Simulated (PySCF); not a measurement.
**MP2/x2c-SVPall (sfX2C) run of BNH2F2 (SMILES NB(F)F)**

What is the vertical ionisation energy of BNH2F2 at MP2/x2c-SVPall (sfX2C)? The job is set up through a Python script.

Program for the calculation: PySCF 2.14.0.

## 1. The molecule

BNH2F2 has 6 atoms, charge 0, and is taken as a singlet. SMILES: `NB(F)F`. The coordinates come from a PBE0-D4/def2-TZVP relaxation.

Bond lengths: N1–B2 1.392 Å, B2–F3 1.330 Å, B2–F4 1.330 Å, N1–H5 1.003 Å, N1–H6 1.003 Å. Angles: N1–B2–F3 121.2°, N1–B2–F4 121.2°, F3–B2–F4 117.6°, B2–N1–H5 122.4°, B2–N1–H6 122.4°, H5–N1–H6 115.2°.

## 2. A single-point energy at MP2/x2c-SVPall (sfX2C)

calc.py reads:

```python
from pyscf import gto, scf, mp

system = gto.M(
    atom='''
N       -0.210700       0.687600      -0.156800
B        0.195300      -0.614700       0.121200
F       -0.667400      -1.526100       0.560300
F        1.459700      -0.991800      -0.042700
H        0.425000       1.389500      -0.488700
H       -1.159800       0.991400      -0.039400
''',
    basis='x2c-svpall',
    verbose=3,
    spin=0,
    max_memory=1860,
)

hf = scf.RHF(system)
hf = hf.sfx2c1e()
hf.conv_tol = 1e-10
hf.kernel()
if not hf.converged:
    hf = hf.newton().run(hf.mo_coeff, hf.mo_occ)

pt = mp.MP2(hf, frozen=4).run()
e_final = pt.e_tot
print('Final energy', e_final)
```

The run is started by

```bash
OMP_NUM_THREADS=1 python calc.py
```

The program printed:

```text
converged SCF energy = -279.344676361807
E(RMP2) = -279.961559405861  E_corr = -0.616883044053707
E(SCS-RMP2) = -279.941039831081  E_corr = -0.596363469273822
Final energy -279.9615594058606
```

It took 1 s on 1 thread of Arm Neoverse V2, shared host; peak memory 0.15 GiB.

## 3. The doublet cation, same level

run.py reads:

```python
from pyscf import gto, mp

mol = gto.M(
    atom='''
N     -0.398165     1.299376    -0.296309
B      0.369064    -1.161615     0.229035
F     -1.261203    -2.883911     1.058814
F      2.758433    -1.874230    -0.080691
H      0.803134     2.625774    -0.923509
H     -2.191704     1.873474    -0.074455
''',
    basis='x2c-svpall',
    charge=1,
    unit='bohr',
    spin=1,
    verbose=3,
    max_memory=1860,
)

myscf = mol.UHF()
myscf = myscf.x2c()
myscf.conv_tol = 1e-10
myscf.kernel()
if not myscf.converged:
    myscf = myscf.newton().run(myscf.mo_coeff, myscf.mo_occ)

pt = mp.MP2(myscf, frozen=4).run()
e_final = pt.e_tot
print('E(%s) = %.9f' % ('MP2', e_final))
```

The run is started by

```bash
OMP_NUM_THREADS=1 python run.py
```

The program printed:

```text
converged SCF energy = -278.970345685915  <S^2> = 0.75774546  2S+1 = 2.0077305
E(UMP2) = -279.548956189607  E_corr = -0.578610503692047
E(SCS-UMP2) = -279.530459576217  E_corr = -0.560113890301845
E(MP2) = -279.548956190
```

Wall time 1.3 s (1 thread of Arm Neoverse V2, shared host); peak memory 0.16 GiB.

## 4. What came out

Level: MP2/x2c-SVPall (sfX2C), 4 core orbitals frozen.

```
                                                                  quantity          value
                                              singlet BNH2F2: total energy  -279.96156 Eh
                      singlet BNH2F2: dipole moment (Hartree–Fock density)         2.91 D
                       singlet BNH2F2: HOMO energy (Hartree–Fock orbitals)      -12.31 eV
                       singlet BNH2F2: LUMO energy (Hartree–Fock orbitals)        4.58 eV
                     singlet BNH2F2: HOMO–LUMO gap (Hartree–Fock orbitals)       16.89 eV
               singlet BNH2F2: correlation energy (4 core orbitals frozen)     -616.9 mEh
                                              doublet cation: total energy  -279.54896 Eh
doublet cation: HOMO energy (Hartree–Fock orbitals) (highest over α and β)      -23.69 eV
 doublet cation: LUMO energy (Hartree–Fock orbitals) (lowest over α and β)       -8.53 eV
               doublet cation: correlation energy (4 core orbitals frozen)     -578.6 mEh
                         doublet cation: ⟨S²⟩ of the reference determinant          0.758
                        vertical ionisation energy (to the doublet cation)      11.228 eV
```

**Reading.** Removing an electron at fixed nuclei costs 11.23 eV (1083 kJ/mol). Mulliken charges (doublet cation) of the mean-field density run from -0.16 on F4 to +0.56 on B2.
